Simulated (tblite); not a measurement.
# doublet GeH3IO+: levels of theory compared

We compute a comparison of 3 runs (GFN2-xTB, IPEA1-xTB, GFN1-xTB) of doublet GeH3IO+. 

Program for the calculation: tblite 0.8.0.

16 further runs of the same task are left out: 16 set aside as unsound or not needed.

## Step 1: The molecule

The species is GeH3IO+ (6 atoms), meant as a doublet with charge +1. As SMILES of the parent species, `[OH][GeH2][I]`. Geometry: relaxed at PBE0-D4/def2-TZVP. This is one conformer, not always the lowest. That shape belongs to the parent species and isn't relaxed for this state.

Bond lengths: O1–Ge2 1.769 Å, Ge2–I3 2.517 Å, O1–H4 0.961 Å, Ge2–H5 1.536 Å, Ge2–H6 1.528 Å. Angles: O1–Ge2–I3 109.6°, O1–Ge2–H5 111.2°, O1–Ge2–H6 105.2°, I3–Ge2–H5 106.7°, I3–Ge2–H6 109.4°, Ge2–O1–H4 113.0°, H5–Ge2–H6 114.8°.

## Step 2: Energy and gradient at GFN2-xTB (run 1)

Input file calc.py:

```python
"""GFN2-xTB energy and gradient with ASE"""
import json
import numpy as np
from ase import Atoms
from ase.units import Bohr
from tblite.ase import TBLite
from ase.units import kJ, mol as mol_
from ase.units import Debye

system = Atoms(["O", "Ge", "I", "H", "H", "H"], positions=Bohr * np.array([
    [-1.026499, -2.535257, 0.158359],
    [0.756457, 0.290451, 0.250011],
    [-2.175264, 4.031353, 0.050456],
    [-2.092872, -2.654498, -1.305612],
    [2.520139, 0.491140, -2.046384],
    [2.097785, 0.255869, 2.806243],
]))
start = system.get_positions()

system.calc = TBLite(method="GFN2-xTB", charge=1, multiplicity=2, accuracy=0.1)
print(f"Energy: {system.get_potential_energy() / (kJ / mol_):.6f} kJ/mol")
print(f"Dipole: {np.linalg.norm(system.get_dipole_moment()) / Debye:.4f} D")
print("Charges:", np.round(system.get_charges(), 4))
print("Forces (eV/angstrom):")
for a, F in zip(system, system.get_forces()):
    print(f"{a.symbol:<2} {F[0]:11.6f} {F[1]:11.6f} {F[2]:11.6f}")
json.dump(dict(energy=system.get_potential_energy(), forces=system.get_forces().tolist(), dipole=system.get_dipole_moment().tolist(), charges=system.get_charges().tolist(),
               symbols=system.get_chemical_symbols(), start=start.tolist(), final=system.positions.tolist()), open("results.json", "w"))
```

On the command line:

```sh
$ python calc.py
```

The program printed:

```text
------------------------------------------------------------
  cycle        total energy    energy error   density error
------------------------------------------------------------
      1     -10.62387726531  -1.0659069E+01   3.8916059E-01
      2     -10.53763028170   8.6246984E-02   4.6839404E-01
      3     -10.84518811618  -3.0755783E-01   1.8561381E-01
      4     -10.65212162663   1.9306649E-01   2.9492536E-01
      5     -10.83386396925  -1.8174234E-01   1.3123206E-01
      6     -10.85761742493  -2.3753456E-02   1.0153010E-01
      7     -10.85648237787   1.1350471E-03   6.2156172E-02
      8     -10.86239801243  -5.9156346E-03   8.0815322E-02
      9     -10.86243218706  -3.4174626E-05   7.4450222E-02
     10     -10.86272325285  -2.9106579E-04   1.6543258E-02
     11     -10.86296637823  -2.4312538E-04   1.1125971E-02
     12     -10.86328126964  -3.1489141E-04   1.0167130E-02
     13     -10.86335540834  -7.4138700E-05   7.9787558E-03
     14     -10.86336058164  -5.1732976E-06   4.4268608E-03
     15     -10.86336957096  -8.9893200E-06   8.6768251E-04
     16     -10.86336942403   1.4692229E-07   1.0372376E-03
     17     -10.86336973982  -3.1579040E-07   2.2695286E-04
     18     -10.86336974402  -4.1940460E-09   7.6739538E-05
     19     -10.86336974807  -4.0537049E-09   7.0433456E-05
     20     -10.86336974955  -1.4777370E-09   3.1915454E-05
     21     -10.86336975008  -5.2743587E-10   6.8103600E-06
     22     -10.86336975003   4.2499337E-11   8.4136274E-06
     23     -10.86336975008  -5.0089710E-11   2.2920270E-06
     24     -10.86336975009  -2.8332892E-12   6.1649740E-07
------------------------------------------------------------

 total:                                   0.008 sec
Energy: -28521.773355 kJ/mol
Dipole: 3.0048 D
Charges: [-0.3377  0.2803  0.2796  0.3811  0.198   0.1987]
Forces (eV/angstrom):
O     0.783159    1.342376   -0.194934
Ge   -0.014702   -1.498891    0.315840
I    -0.356657    0.528013   -0.037813
H    -0.343208   -0.449513   -0.001822
H    -0.001795    0.050698    0.028602
H    -0.066796    0.027317   -0.109873
```

It took 0.31 s on 1 thread of Intel Xeon at 2.70GHz, shared host.

## Step 3: Energy and forces at IPEA1-xTB (run 2)

Input file input.xyz:

```xyz
6

O     -0.543200    -1.341600     0.083800
Ge     0.400300     0.153700     0.132300
I     -1.151100     2.133300     0.026700
H     -1.107500    -1.404700    -0.690900
H      1.333600     0.259900    -1.082900
H      1.110100     0.135400     1.485000
```

Input file calc.py:

```python
# IPEA1-xTB energy and gradient with ASE
import json
import numpy as np
from ase.io import read
from tblite.ase import TBLite
from ase.units import Hartree
from ase.units import Debye

system = read("input.xyz")
start = system.get_positions()

system.calc = TBLite(
    method="IPEA1-xTB",
    charge=1,
    multiplicity=2,
    accuracy=0.1,
    spin_polarization=1.0,
)
print(f"Potential energy: {system.get_potential_energy() / Hartree:.6f} Eh")
print(f"Dipole: {np.linalg.norm(system.get_dipole_moment()) / Debye:.4f} D")
for a, q in zip(system, system.get_charges()):
    print(f"{a.symbol}{a.index + 1} {q:+.4f}")
print("Forces (eV/angstrom):")
for a, F in zip(system, system.get_forces()):
    print(f"{a.symbol:<2} {F[0]:11.6f} {F[1]:11.6f} {F[2]:11.6f}")
json.dump(dict(energy=system.get_potential_energy(), forces=system.get_forces().tolist(), dipole=system.get_dipole_moment().tolist(), charges=system.get_charges().tolist(),
               symbols=system.get_chemical_symbols(), start=start.tolist(), final=system.positions.tolist()), open("results.json", "w"))
```

On the command line:

```sh
$ python calc.py
```

The program printed:

```text
------------------------------------------------------------
  cycle        total energy    energy error   density error
------------------------------------------------------------
      1     -11.51356626540  -1.1575231E+01   4.3424209E-01
      2     -11.35080026000   1.6276601E-01   3.2912405E-01
      3     -12.10014909464  -7.4934883E-01   1.1444400E-01
      4     -12.05723363470   4.2915460E-02   1.2469924E-01
      5     -12.06864171519  -1.1408080E-02   1.5296843E-01
      6     -12.12993323929  -6.1291524E-02   5.0807083E-02
      7     -12.13881389474  -8.8806555E-03   2.7760450E-02
      8     -12.13986396234  -1.0500676E-03   1.6022086E-02
      9     -12.14034002022  -4.7605788E-04   2.9513611E-03
     10     -12.14025666403   8.3356188E-05   5.1192715E-03
     11     -12.14033989967  -8.3235640E-05   1.4849641E-03
     12     -12.14034598083  -6.0811577E-06   1.9352004E-04
     13     -12.14034572242   2.5840960E-07   3.3249238E-04
     14     -12.14034598656  -2.6414078E-07   1.6215187E-04
     15     -12.14034607144  -8.4882043E-08   8.2164322E-06
     16     -12.14034607070   7.3983664E-10   1.7809303E-05
     17     -12.14034607160  -9.0046015E-10   4.6986266E-06
     18     -12.14034607167  -6.4856565E-11   1.2417515E-06
------------------------------------------------------------

 total:                                   0.014 sec
Potential energy: -12.140346 Eh
Dipole: 2.5816 D
O1 -0.1796
Ge2 +0.0515
I3 +0.3828
H4 +0.3241
H5 +0.2344
H6 +0.1869
Forces (eV/angstrom):
O     0.978697    0.914032   -0.102807
Ge   -0.150053   -0.454172    0.786385
I     0.312542   -0.324363   -0.174930
H    -0.647393   -0.259052   -0.185177
H    -0.316546    0.065600    0.802553
H    -0.177248    0.057955   -1.126024
```

It took 1.3 s on 1 thread of Intel Xeon at 2.70GHz, shared host.

## Step 4: Energy and gradient at GFN1-xTB (run 3)

Input file geom.xyz:

```xyz
6

O     -0.543200    -1.341600     0.083800
Ge     0.400300     0.153700     0.132300
I     -1.151100     2.133300     0.026700
H     -1.107500    -1.404700    -0.690900
H      1.333600     0.259900    -1.082900
H      1.110100     0.135400     1.485000
```

Input file xtb_job.py:

```python
import json
import numpy as np
from tblite.interface import Calculator
from tblite.interface import symbols_to_numbers

symbols = list(map(str, np.loadtxt("geom.xyz", skiprows=2, usecols=0, dtype=str, ndmin=1)))
numbers = np.array(symbols_to_numbers(symbols))
positions = np.loadtxt("geom.xyz", skiprows=2, usecols=(1, 2, 3), ndmin=2) / 0.529177210903

xtb = Calculator("GFN1-xTB", numbers, positions, charge=1, uhf=1)
xtb.set("verbosity", 0)
xtb.set("accuracy", 0.1)
result = xtb.singlepoint()

print(f"Total energy: {result.get('energy'):.8f} Eh")
eps = np.atleast_2d(result.get("orbital-energies")) * 27.211386
occ = np.atleast_2d(result.get("orbital-occupations"))
filled = occ.sum(axis=0) if eps.shape[0] == 1 else occ[0]
homo = np.nonzero(filled > 0.5)[0].max()
print(f"HOMO {eps[0, homo]:.4f} eV")
if homo + 1 < eps.shape[1]:
    print(f"LUMO {eps[0, homo + 1]:.4f} eV, gap {eps[0, homo + 1] - eps[0, homo]:.4f} eV")
mu = result.get("dipole") * 2.541746
print(f"dipole: {np.linalg.norm(mu):.4f} D, components " + " ".join(f"{c:.4f}" for c in mu))
q = result.get("charges")
g = result.get("gradient")
print("atom     charge      dE/dx        dE/dy        dE/dz   (Eh/bohr)")
for i, s in enumerate(symbols):
    print(f"{s:<2}{i + 1:<3} {q[i]:9.4f} {g[i, 0]:12.7f} {g[i, 1]:12.7f} {g[i, 2]:12.7f}")
print(f"gradient norm {np.linalg.norm(g):.6f} Eh/bohr")
out = {k: np.asarray(result.get(k)).tolist() for k in ("energy", "gradient", "charges", "dipole", "orbital-energies", "orbital-occupations")}
out.update(symbols=symbols, positions=(positions * 0.529177210903).tolist())
json.dump(out, open("results.json", "w"))
```

On the command line:

```sh
$ python xtb_job.py
```

The program printed:

```text
Total energy: -11.45819606 Eh
HOMO -18.4341 eV
LUMO -12.1026 eV, gap 6.3315 eV
dipole: 3.5730 D, components 1.3040 2.9719 -1.4947
atom     charge      dE/dx        dE/dy        dE/dz   (Eh/bohr)
O 1     -0.5073   -0.0113699   -0.0178400    0.0061973
Ge2      0.5481    0.0016149    0.0066812   -0.0066450
I 3      0.2794   -0.0012068    0.0022799    0.0010642
H 4      0.3939    0.0061405    0.0065725   -0.0020874
H 5      0.1478    0.0031183    0.0014374   -0.0114317
H 6      0.1381    0.0017031    0.0008690    0.0129027
gradient norm 0.031353 Eh/bohr
```

Run time: 0.28 s. Hardware: 1 thread of Intel Xeon at 2.70GHz, shared host.

## Step 5: All runs side by side

| run | level | spin polarization | energy (Eh) | largest force (eV/Å) | wall time |
| --- | --- | --- | --- | --- | --- |
| 1 | GFN2-xTB | – | -10.863370 | 1.566 | 0.31 s |
| 2 | IPEA1-xTB | 1 | -12.140346 | 1.343 | 1.3 s |
| 3 | GFN1-xTB | – | -11.458196 | 1.134 | 0.28 s |

## Step 6: What came out

| quantity | value |
| --- | --- |
| run 3: total energy | -11.45820 Eh |
| run 3: HOMO energy (as the program lists it) | -18.43 eV |
| run 3: LUMO energy (as the program lists it) | -12.10 eV |
| run 3: largest force on an atom | 1.134 eV/Å |

In words: Force-field and semi-empirical energies have zeros of their own, so their totals don't compare. All runs together took 1.9 s, the longest 1.3 s.
